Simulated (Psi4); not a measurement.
# wB97M-V/def2-TZVP (core potential, sweep point 4) run of InF3 (SMILES [F][In]([F])[F]), part 2 of 2

Psi4 1.11.

## (3) The triplet

f3in.py

```python
import psi4

psi4.set_memory(1600000000)
psi4.set_num_threads(1)
psi4.core.set_output_file('f3in.out', False)

geom = psi4.geometry("""
0 3
F     -2.46741540    -0.70959216     2.53185506
In     0.02626719    -0.02853486    -0.00963760
F      3.34122476    -1.46850617     0.27155364
F     -0.79557470     2.09268271    -2.83213254
units bohr
symmetry c1
""")

options = {'basis': 'def2-TZVP', 'reference': 'uks', 'puream': True, 'scf_type': 'pk', 'dft_radial_points': 50, 'dft_spherical_points': 194, 'maxiter': 150}
psi4.set_options(options)

result, w = psi4.energy('wb97m-v', return_wfn=True)
print(f'wb97m-v energy: {result:.10f} Eh')
```

On the command line:

```sh
python f3in.py
```

f3in.out:

```text
=> Loading Basis Set <=

    Name: DEF2-TZVP
    Role: ORBITAL
    Keyword: BASIS

    !!!  WARNING: ECP capability is in beta. Please check occupations closely.  !!!

         ---------------------------------------------------------
                                   SCF
                              UKS Reference
                        1 Threads,   1525 MiB Core
         ---------------------------------------------------------

  ==> Geometry <==

    Molecular point group: c1
    Full point group: C1

    Geometry (in Bohr), charge = 0, multiplicity = 3:

       Center              X                  Y                   Z               Mass
    ------------   -----------------  -----------------  -----------------  -----------------
         F           -2.493619934724    -0.681078183987     2.541471776013    18.998403162730
         IN           0.000062655276    -0.000020883987    -0.000020883987   114.903878776000
         F            3.315020225276    -1.439992193987     0.281170356013    18.998403162730
         F           -0.821779234724     2.121196686013    -2.822515823987    18.998403162730

  Running in c1 symmetry.

  Rotational constants: A =      0.16077  B =      0.16073  C =      0.08037 [cm^-1]
  Rotational constants: A =   4819.61954  B =   4818.49192  C =   2409.52783 [MHz]
  Nuclear repulsion =  195.109742953161657

  Charge       = 0
  Multiplicity = 3
  Electrons    = 48
  Nalpha       = 25
  Nbeta        = 23

  ==> Algorithm <==

  SCF Algorithm Type is PK.
  DIIS enabled.
  MOM disabled.
  Fractional occupation disabled.
  Guess Type is SAD.
  Energy threshold   = 1.00e-06
  Density threshold  = 1.00e-06
  Integral threshold = 1.00e-12

  ==> Primary Basis <==

  Basis Set: DEF2-TZVP
    Blend: DEF2-TZVP
    Number of shells: 49
    Number of basis functions: 143
    Number of Cartesian functions: 167
    Spherical Harmonics?: true
    Max angular momentum: 3

  Core potential: DEF2-TZVP
    Number of shells: 4
    Number of ECP primitives: 18
    Number of ECP core electrons: 28
    Max angular momentum: 3

  ==> DFT Potential <==

   => LibXC <=

    Version 7.1.2

   => Composite Functional: WB97M-V <=

    wB97M-V Hyb-GGA Exchange-Correlation Functional

    Deriv               =              1
    GGA                 =           TRUE
    Meta                =           TRUE

    Exchange Hybrid     =           TRUE
    MP2 Hybrid          =          FALSE

   => Exchange-Correlation Functionals <=

    1.0000   wB97M-V exchange-correlation functional

   => Exact (HF) Exchange <=

    0.8500            HF,LR [omega = 0.3000]
    0.1500               HF

   => LibXC Density Thresholds  <==

    XC_HYB_MGGA_XC_WB97M_V:  1.00E-13

   => VV10 Non-Local Parameters <=

    VV10 B              =     6.0000E+00
    VV10 C              =     1.0000E-02

   => Molecular Quadrature <=

    Radial Scheme          =       TREUTLER
    Pruning Scheme         =           NONE
    Nuclear Scheme         =       TREUTLER

    Blocking Scheme        =         OCTREE
    BS radius alpha        =              1
    Pruning alpha          =              1
    Radial Points          =             50
    Spherical Points       =            194
    Total Points           =          38079
    Total Blocks           =            357
    Max Points             =            255
    Max Functions          =            133
    Weights Tolerance      =       1.00E-15

  ==> Integral Setup <==

  Using integral reordering PK algorithm.
  Sizing the integral batches needed.
  Building batch lookup table.
   Calculation information:
      Number of atoms:                   4
      Number of AO shells:              49
      Number of primitives:             89
      Number of atomic orbitals:       167
      Number of basis functions:       143

      Integral cutoff                 1.00e-12
      Number of threads:                 1

	Batch   1 pq = [       0,   10296] index = [             0,53008956] size =     53008956
  Task number: 2
  Buffer size: 30375000
  Buffer per thread: 2
  We computed 592540 shell quartets total.
  Whereas there are 750925 unique shell quartets.

  Computing range-separated integrals for PK
  wK Task number: 1
  wK Buffer size: 60750000
  wK Buffer per thread: 1
  We computed 550233 wK shell quartets total.
  Whereas there are 750925 wK unique shell quartets.

  ==> DiskJK: Disk-Based J/K Matrices <==

    J tasked:                  Yes
    K tasked:                  Yes
    wK tasked:                 Yes
    Omega:               3.000E-01
    Memory [MiB]:             1029
    Schwarz Cutoff:          1E-12

  Cached 33.3% of DFT collocation blocks in 0.087 [GiB].

  Minimum eigenvalue in the overlap matrix is 2.6933793007E-03.
  Reciprocal condition number of the overlap matrix is 6.6342706521E-04.
    Using symmetric orthogonalization.

  ==> Pre-Iterations <==

  SCF Guess: Superposition of Atomic Densities via on-the-fly atomic UHF (no occupation information).

   -------------------------
    Irrep   Nso     Nmo
   -------------------------
     A        143     143
   -------------------------
    Total     143     143
   -------------------------

  ==> Iterations <==

                        Total Energy        Delta E     RMS |[F,P]|

   @UKS iter SAD:  -487.90500526833989   -4.87905e+02   0.00000e+00
   @UKS iter   1:  -489.34849087085928   -1.44349e+00   5.03080e-03 ADIIS/DIIS
   @UKS iter   2:  -489.21933998493768    1.29151e-01   7.09679e-03 ADIIS/DIIS
   @UKS iter   3:  -489.50166526501170   -2.82325e-01   2.00160e-03 ADIIS/DIIS
   @UKS iter   4:  -489.52642115943235   -2.47559e-02   5.83445e-04 ADIIS/DIIS
   @UKS iter   5:  -489.52872326688652   -2.30211e-03   2.30238e-04 ADIIS/DIIS
   @UKS iter   6:  -489.52932153997477   -5.98273e-04   1.32349e-04 ADIIS/DIIS
   @UKS iter   7:  -489.52959447545277   -2.72935e-04   9.90045e-05 DIIS
   @UKS iter   8:  -489.52987120859257   -2.76733e-04   6.75960e-05 DIIS
   @UKS iter   9:  -489.53014249818989   -2.71290e-04   5.39169e-05 DIIS
   @UKS iter  10:  -489.53032239779816   -1.79900e-04   2.77365e-05 DIIS
   @UKS iter  11:  -489.53036680796959   -4.44102e-05   1.34768e-05 DIIS
   @UKS iter  12:  -489.53037661410610   -9.80614e-06   1.35236e-05 DIIS
   @UKS iter  13:  -489.53038641675221   -9.80265e-06   1.21079e-05 DIIS
   @UKS iter  14:  -489.53041492451376   -2.85078e-05   6.45963e-06 DIIS
   @UKS iter  15:  -489.53044004175962   -2.51172e-05   7.91544e-06 DIIS
   @UKS iter  16:  -489.53045043231810   -1.03906e-05   2.82449e-06 DIIS
   @UKS iter  17:  -489.53045084193349   -4.09615e-07   2.80325e-06 DIIS
   @UKS iter  18:  -489.53045199164382   -1.14971e-06   1.71553e-06 DIIS
   @UKS iter  19:  -489.53045205481618   -6.31724e-08   1.31029e-06 DIIS
   @UKS iter  20:  -489.53045212179222   -6.69760e-08   6.83443e-07 DIIS
  Energy and wave function converged.

  ==> Post-Iterations <==

   Electrons on quadrature grid:
      Nalpha   =   25.0001716752 ; deviation = 1.717e-04
      Nbeta    =   23.0001763435 ; deviation = 1.763e-04
      Ntotal   =   48.0003480188 ; deviation = 3.480e-04

   @Spin Contamination Metric:   1.296797151E-02
   @S^2 Expected:                2.000000000E+00
   @S^2 Observed:                2.012967972E+00
   @S   Expected:                1.000000000E+00
   @S   Observed:                1.000000000E+00

    Orbital Energies [Eh]
    ---------------------

    Alpha Occupied:

       1A    -24.935130     2A    -24.934411     3A    -24.924629
       4A     -4.858381     5A     -3.253305     6A     -3.251884
       7A     -3.250463     8A     -1.336512     9A     -1.333601
      10A     -1.324969    11A     -0.923553    12A     -0.921085
      13A     -0.919326    14A     -0.918992    15A     -0.918102
      16A     -0.651023    17A     -0.606249    18A     -0.597098
      19A     -0.569350    20A     -0.567625    21A     -0.564222
      22A     -0.554843    23A     -0.548514    24A     -0.547666
      25A     -0.279602

    Alpha Virtual:

      26A     -0.001864    27A      0.050109    28A      0.051583
      29A      0.101608    30A      0.183885    31A      0.184079
      32A      0.205953    33A      0.247845    34A      0.257810
      35A      0.258708    36A      0.318322    37A      0.319177
      38A      0.567407    39A      0.580738    40A      0.583522
      41A      0.599762    42A      0.650943    43A      0.658706
      44A      0.664859    45A      0.708193    46A      0.709755
      47A      0.714256    48A      0.827140    49A      0.828408
      50A      0.853144    51A      0.857628    52A      0.860635
      53A      0.901216    54A      0.901438    55A      0.910505
      56A      0.912221    57A      1.000453    58A      1.002076
      59A      1.034428    60A      1.036974    61A      1.063571
      62A      1.235755    63A      1.280710    64A      1.285565
      65A      1.982539    66A      2.027454    67A      2.028918
      68A      2.034276    69A      2.052141    70A      2.054413
      71A      2.193773    72A      2.214530    73A      2.224357
      74A      2.224471    75A      2.259099    76A      2.264538
      77A      2.267764    78A      2.271853    79A      2.272825
      80A      2.328358    81A      2.420509    82A      2.430054
      83A      2.692535    84A      2.704017    85A      2.722986
      86A      2.739952    87A      3.067633    88A      3.324859
      89A      3.335242    90A      3.342186    91A      3.375900
      92A      3.396635    93A      3.400826    94A      3.568389
      95A      3.586074    96A      3.836465    97A      4.045158
      98A      4.051192    99A      4.167320   100A      6.935562
     101A      6.937711   102A      6.941709   103A      6.944592
     104A      6.951144   105A      6.953477   106A      6.956377
     107A      6.960435   108A      6.962492   109A      6.965394
     110A      6.967118   111A      6.968321   112A      6.971117
     113A      6.976291   114A      6.977366   115A      6.979329
     116A      6.982347   117A      6.986367   118A      6.988984
     119A      6.992238   120A      6.997534   121A      8.337219
     122A      8.355061   123A      8.357343   124A      8.367942
     125A      8.371736   126A      8.393523   127A      8.436141
     128A      8.453092   129A      8.477393   130A      8.507439
     131A      8.536078   132A      8.721817   133A      8.760915
     134A      8.778306   135A      8.830584   136A     38.243164
     137A     38.949044   138A     39.273394   139A     39.273932
     140A     57.201924   141A     57.291938   142A     57.298900
     143A    125.290814

    Beta Occupied:

       1A    -24.919074     2A    -24.918517     3A    -24.909924
       4A     -4.852284     5A     -3.247170     6A     -3.245723
       7A     -3.244634     8A     -1.298908     9A     -1.294606
      10A     -1.290321    11A     -0.913295    12A     -0.913075
      13A     -0.912303    14A     -0.909630    15A     -0.905370
      16A     -0.596570    17A     -0.555192    18A     -0.551810
      19A     -0.537079    20A     -0.532065    21A     -0.522491
      22A     -0.514892    23A     -0.473429

    Beta Virtual:

      24A     -0.279448    25A     -0.034362    26A      0.003402
      27A      0.048908    28A      0.050671    29A      0.106784
      30A      0.198272    31A      0.199195    32A      0.211840
      33A      0.236248    34A      0.240626    35A      0.242673
      36A      0.314138    37A      0.314384    38A      0.564410
      39A      0.589529    40A      0.589665    41A      0.603397
      42A      0.662049    43A      0.666133    44A      0.667951
      45A      0.711841    46A      0.713591    47A      0.718496
      48A      0.833835    49A      0.836690    50A      0.858103
      51A      0.862167    52A      0.864126    53A      0.907768
      54A      0.907846    55A      0.916773    56A      0.919652
      57A      1.008160    58A      1.008762    59A      1.045191
      60A      1.045590    61A      1.072041    62A      1.251329
      63A      1.292130    64A      1.292671    65A      1.994852
      66A      2.040281    67A      2.043231    68A      2.047096
      69A      2.063593    70A      2.067575    71A      2.210285
      72A      2.237680    73A      2.238566    74A      2.239575
      75A      2.271349    76A      2.273226    77A      2.277568
      78A      2.278271    79A      2.284132    80A      2.333942
      81A      2.434246    82A      2.435563    83A      2.721916
      84A      2.724690    85A      2.734541    86A      2.759108
      87A      3.091973    88A      3.340572    89A      3.351003
      90A      3.356671    91A      3.407162    92A      3.428212
      93A      3.438433    94A      3.615183    95A      3.619290
      96A      3.862431    97A      4.077277    98A      4.080605
      99A      4.199865   100A      6.971333   101A      6.980603
     102A      6.982052   103A      6.982423   104A      6.985020
     105A      6.985629   106A      6.986106   107A      6.986336
     108A      6.988893   109A      6.989746   110A      6.991158
     111A      6.993318   112A      6.994020   113A      6.998527
     114A      7.001633   115A      7.003820   116A      7.010868
     117A      7.014031   118A      7.018040   119A      7.024092
     120A      7.031621   121A      8.372103   122A      8.391909
     123A      8.396750   124A      8.402174   125A      8.408796
     126A      8.428224   127A      8.500011   128A      8.502286
     129A      8.521887   130A      8.561633   131A      8.564860
     132A      8.781335   133A      8.826627   134A      8.828500
     135A      8.885503   136A     38.246489   137A     38.952795
     138A     39.275107   139A     39.275450   140A     57.216513
     141A     57.306743   142A     57.313109   143A    125.291921

    Final Occupation by Irrep:
              A
    DOCC [    23 ]
    SOCC [     2 ]
    NA   [    25 ]
    NB   [    23 ]

  @UKS Final Energy:  -489.53045212179222

   => Energetics <=

    Nuclear Repulsion Energy =            195.1097429531616569
    One-Electron Energy =               -1142.3461589317330436
    Two-Electron Energy =                 492.2920462065195579
    DFT Exchange-Correlation Energy =     -34.7794967087805063
    Empirical Dispersion Energy =           0.0000000000000000
    VV10 Nonlocal Energy =                  0.1934143590400769
    Total Energy =                       -489.5304521217922229

  UHF NO Occupations:
  HONO-2 :   23  A 1.9970417
  HONO-1 :   24  A 1.0000000
  HONO-0 :   25  A 1.0000000
  LUNO+0 :   26  A 0.0029583
  LUNO+1 :   27  A 0.0026510
  LUNO+2 :   28  A 0.0002083
  LUNO+3 :   29  A 0.0001192

Computation Completed

Properties will be evaluated at   0.000000,   0.000000,   0.000000 [a0]

Properties computed using the SCF density matrix

 Multipole Moments:

 ------------------------------------------------------------------------------------
     Multipole            Electronic (a.u.)      Nuclear  (a.u.)        Total (a.u.)
 ------------------------------------------------------------------------------------

 L = 1.  Multiply by 2.5417464519 to convert [e a0] to [Debye]
 Dipole X            :          0.0182024           -0.0020947            0.0161077
 Dipole Y            :         -0.0047695            0.0006982           -0.0040713
 Dipole Z            :         -0.0039518            0.0006982           -0.0032536
 Magnitude           :                                                    0.0169298

 ------------------------------------------------------------------------------------

	total time  =         90 seconds =       1.50 minutes
```

The script printed:

```text
wb97m-v energy: -489.5304521218 Eh
```

Wall time 92 s (1 thread of AMD EPYC 9R14 (Zen 4), shared host); peak memory 1.1 GiB.

## (4) Results

This closing draws on all 2 parts.

Level: wB97M-V/def2-TZVP (core potential, sweep point 4).

| quantity | value |
| --- | --- |
| singlet: total energy | -489.75936 Eh |
| singlet: dipole moment | 0.00 D |
| singlet: HOMO energy | -13.63 eV |
| singlet: LUMO energy | -1.37 eV |
| singlet: HOMO–LUMO gap | 12.26 eV |
| triplet: total energy | -489.53045 Eh |
| triplet: dipole moment | 0.04 D |
| triplet: HOMO energy (highest over α and β) | -7.61 eV |
| triplet: LUMO energy (lowest over α and β) | -7.60 eV |
| triplet: ⟨S²⟩ | 2.013 |
| vertical energy of the triplet above the singlet | 6.229 eV |

**Reading.** At this shape the triplet lies 6.23 eV (144 kcal/mol) above the singlet.
